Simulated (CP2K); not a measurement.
# SiCNF2 (SMILES N#C[Si](F)F) at UPBE/DZVP-MOLOPT-SR-GTH (core potential)

What is the vertical ionisation energy of SiCNF2 at UPBE/DZVP-MOLOPT-SR-GTH (core potential)? 

The calculation is run with CP2K 2026.2.

1 further run of the same task is left out (set aside as unsound or not needed).

**1. Starting point**

The species is SiCNF2 (5 atoms), meant as a doublet with charge 0. As SMILES, `N#C[Si](F)F`. Geometry: relaxed at PBE0-D4/def2-TZVP.

Bond lengths: N1–C2 1.152 Å, C2–Si3 1.842 Å, Si3–F4 1.580 Å, Si3–F5 1.580 Å. Angles: N1–C2–Si3 172.4°, C2–Si3–F4 107.6°, C2–Si3–F5 107.6°, F4–Si3–F5 108.8°.

**2. A single-point energy at UPBE/DZVP-MOLOPT-SR-GTH (core potential)**

Contents of molecule.inp:

```
&global
  project_name molecule
  run_type ENERGY
  print_level MEDIUM
&end
&force_eval
  method QS
  &dft
    basis_set_file_name BASIS_MOLOPT
    potential_file_name GTH_POTENTIALS
    multiplicity 2
    unrestricted_kohn_sham T
    &qs
      method GPW
      eps_default 1.0E-10
    &end
    &mgrid
      cutoff 400
      rel_cutoff 50
      ngrids 4
    &end
    &poisson
      periodic NONE
      poisson_solver MULTIPOLE
    &end
    &scf
      scf_guess ATOMIC
      eps_scf 1.0E-05
      max_scf 40
      &ot
        minimizer DIIS
        preconditioner FULL_ALL
      &end
      &outer_scf
        eps_scf 1.0E-05
        max_scf 2
      &end
    &end
    &xc
      &xc_functional PBE
      &end
    &end
    &print
      &moments
        periodic F
        reference COM
        max_moment 1
      &end
      &mo_cubes
        nlumo 2
        nhomo -1
        write_cube F
      &end
      &hirshfeld OFF
      &end
    &end
  &end
  &subsys
    &cell
      abc 10.1 9.9 9.1
      periodic NONE
    &end
    &coord
      UNIT bohr
      N      2.6949384    -2.0858797     2.5781534
      C      1.4040665    -1.0703409     1.1480086
      Si    -0.3643392     0.4045904    -1.4617032
      F     -3.1286306    -0.7226313    -1.4314675
      F     -0.5119268     3.3351776    -0.9114149
    &end
    &topology
      &center_coordinates
      &end
    &end
    &kind N
      basis_set DZVP-MOLOPT-SR-GTH-q5
      potential GTH-PBE-q5
    &end
    &kind C
      basis_set DZVP-MOLOPT-SR-GTH-q4
      potential GTH-PBE-q4
    &end
    &kind Si
      basis_set DZVP-MOLOPT-SR-GTH-q4
      potential GTH-PBE-q4
    &end
    &kind F
      basis_set DZVP-MOLOPT-SR-GTH-q7
      potential GTH-PBE-q7
    &end
  &end
&end
```

On the command line:

```sh
$ OMP_NUM_THREADS=1 cp2k.psmp -i molecule.inp > molecule.out 2>&1
```

Log:

```text
CP2K| version string:                                       CP2K version 2026.2
[...]
 GLOBAL| Method name                                                        CP2K
[...]
 GLOBAL| Run type                                                         ENERGY
[...]
 DFT| Spin unrestricted (spin-polarized) Kohn-Sham calculation               UKS
 DFT| Multiplicity                                                             2
[...]
 DFT| Charge                                                                   0
[...]
 FUNCTIONAL| PBE:
 QS| Method:                                                                 GPW
[...]
 QS| Density cutoff [a.u.]:                                                200.0
[...]
 QS| Relative density cutoff [a.u.]:                                        25.0
[...]
                             - Atoms:                                          5
[...]
                             - Spherical basis functions:                     65
[...]
 Number of electrons:                                                         14
[...]
     1 OT DIIS     0.15E+00    1.8     0.11557111       -65.7618518709 -6.58E+01
[...]
    26 OT DIIS     0.15E+00    1.9     0.00000866       -68.0664687154 -5.74E-08
  *** SCF run converged in    26 steps ***
[...]
  Overlap energy of the core charge distribution:               0.00000755136934
  Self energy of the core charge distribution:               -177.06848463937732
  Core Hamiltonian energy:                                     49.90843864608478
  Hartree energy:                                              73.84286641849026
  Exchange-correlation energy:                                -14.74929669198523
  Total energy:                                               -68.06646871541815
[...]
                     Mulliken Population Analysis
 #  Atom  Element  Kind  Atomic population (alpha,beta) Net charge  Spin moment
       1     N        1         2.693101     2.650470    -0.343571     0.042631
       2     C        2         1.908114     1.858189     0.233697     0.049925
       3     Si       3         2.108805     1.267040     0.624155     0.841766
       4     F        4         3.644986     3.612250    -0.257236     0.032736
       5     F        4         3.644993     3.612051    -0.257045     0.032942
 # Total charge and spin       14.000000    13.000000    -0.000000     1.000000
[...]
  Dipole moment [Debye]
    X= -0.5154438E+00 Y=  0.6119506E+00 Z= -0.2181227E+01  Total=      2.3233418
[...]
 HOMO - LUMO gap [eV] :    4.805184
 ENERGY| Total FORCE_EVAL ( QS ) energy [hartree]            -68.066468715418154
[...]
```

Run time: 51 s. Hardware: 1 thread of Arm Neoverse V1, shared host; peak memory 0.93 GiB.

**3. The singlet cation at the same level**

Contents of calc.inp:

```
&FORCE_EVAL
  METHOD QUICKSTEP
  &DFT
    BASIS_SET_FILE_NAME BASIS_MOLOPT
    POTENTIAL_FILE_NAME GTH_POTENTIALS
    CHARGE 1
    MULTIPLICITY 1
    # Quickstep
    &QS
      METHOD GPW
      EPS_DEFAULT 1.0E-10
    &END QS
    # plane-wave cutoff in Ry
    &MGRID
      CUTOFF 400
      REL_CUTOFF 50
      NGRIDS 4
    &END MGRID
    &POISSON
      PERIODIC NONE
      POISSON_SOLVER MULTIPOLE
    &END POISSON
    # self-consistent field
    &SCF
      SCF_GUESS ATOMIC
      EPS_SCF 1.0E-06
      MAX_SCF 150
      ADDED_MOS 5
      &DIAGONALIZATION
        ALGORITHM STANDARD
      &END DIAGONALIZATION
      &MIXING
        METHOD BROYDEN_MIXING
        ALPHA 0.3
        NBUFFER 8
      &END MIXING
    &END SCF
    # functional
    &XC
      &XC_FUNCTIONAL PBE
      &END XC_FUNCTIONAL
    &END XC
    # extra output
    &PRINT
      &MOMENTS
        PERIODIC F
        REFERENCE COM
        MAX_MOMENT 1
      &END MOMENTS
      &MO ON
        ENERGIES T
        OCCUPATION_NUMBERS T
        NDIGITS 6
        &EACH
          QS_SCF 0
        &END EACH
        ADD_LAST NUMERIC
      &END MO
      &HIRSHFELD OFF
      &END HIRSHFELD
    &END PRINT
  &END DFT
  # atoms, cell and kinds
  &SUBSYS
    &CELL
      ABC [angstrom] 10.1 9.9 9.1
      PERIODIC NONE
    &END CELL
    &COORD
      N      1.426100    -1.103800     1.364300
      C      0.743000    -0.566400     0.607500
      Si    -0.192800     0.214100    -0.773500
      F     -1.655600    -0.382400    -0.757500
      F     -0.270900     1.764900    -0.482300
    &END COORD
    &TOPOLOGY
      &CENTER_COORDINATES
      &END CENTER_COORDINATES
    &END TOPOLOGY
    &KIND N
      BASIS_SET DZVP-MOLOPT-SR-GTH-q5
      POTENTIAL GTH-PBE-q5
    &END KIND
    &KIND C
      BASIS_SET DZVP-MOLOPT-SR-GTH-q4
      POTENTIAL GTH-PBE-q4
    &END KIND
    &KIND Si
      BASIS_SET DZVP-MOLOPT-SR-GTH-q4
      POTENTIAL GTH-PBE-q4
    &END KIND
    &KIND F
      BASIS_SET DZVP-MOLOPT-SR-GTH-q7
      POTENTIAL GTH-PBE-q7
    &END KIND
  &END SUBSYS
&END FORCE_EVAL

&GLOBAL
  PROJECT_NAME calc
  RUN_TYPE ENERGY
  PRINT_LEVEL MEDIUM
&END GLOBAL
```

On the command line:

```sh
$ OMP_NUM_THREADS=1 cp2k.psmp calc.inp > calc.out
```

Log:

```text
CP2K| version string:                                       CP2K version 2026.2
[...]
 GLOBAL| Method name                                                        CP2K
[...]
 GLOBAL| Run type                                                         ENERGY
[...]
 DFT| Spin restricted Kohn-Sham (RKS) calculation                            RKS
 DFT| Multiplicity                                                             1
[...]
 DFT| Charge                                                                   1
[...]
 FUNCTIONAL| PBE:
 QS| Method:                                                                 GPW
[...]
 QS| Density cutoff [a.u.]:                                                200.0
[...]
 QS| Relative density cutoff [a.u.]:                                        25.0
[...]
                             - Atoms:                                          5
[...]
                             - Spherical basis functions:                     65
[...]
 Number of electrons:                                                         26
[...]
     1 NoMix/Diag. 0.30E+00    1.1     1.43403577       -66.9799910882 -6.70E+01
[...]
    20 Broy./Diag. 0.30E+00    1.3     0.00000082       -67.6873277525 -4.50E-06
  *** SCF run converged in    20 steps ***
[...]
  Overlap energy of the core charge distribution:               0.00000755137091
  Self energy of the core charge distribution:               -177.06848463937732
  Core Hamiltonian energy:                                     49.27057075923723
  Hartree energy:                                              74.46962633983011
  Exchange-correlation energy:                                -14.35904776352956
  Total energy:                                               -67.68732775246862
[...]
                     Mulliken Population Analysis
 #  Atom  Element  Kind  Atomic population                           Net charge
       1     N        1          5.086697                             -0.086697
       2     C        2          3.716817                              0.283183
       3     Si       3          2.976200                              1.023800
       4     F        4          7.110070                             -0.110070
       5     F        4          7.110216                             -0.110216
 # Total charge                             26.000000                  1.000000
[...]
  Dipole moment [Debye]
    X=  0.1085630E+01 Y= -0.2298294E+00 Z= -0.3698339E+01  Total=      3.8612336
 ENERGY| Total FORCE_EVAL ( QS ) energy [hartree]            -67.687327752468619
[...]
```

Wall time 25 s (1 thread of Arm Neoverse V1, shared host); peak memory 1.3 GiB.

**4. Results**

At UPBE/DZVP-MOLOPT-SR-GTH (core potential):

```
                                          quantity         value
                      doublet SiCNF2: total energy  -68.06647 Eh
                     doublet SiCNF2: dipole moment        2.32 D
doublet SiCNF2: HOMO energy (highest over α and β)      -6.69 eV
 doublet SiCNF2: LUMO energy (lowest over α and β)      -4.30 eV
                              doublet SiCNF2: ⟨S²⟩         0.752
                      singlet cation: total energy  -67.68733 Eh
                       singlet cation: HOMO energy     -15.43 eV
                       singlet cation: LUMO energy     -13.57 eV
                     singlet cation: HOMO–LUMO gap       1.86 eV
vertical ionisation energy (to the singlet cation)     10.317 eV
```

What this shows: The vertical ionisation energy comes to 10.32 eV (995 kJ/mol). Only the singlet of the ionised species was computed; a triplet could lie lower.
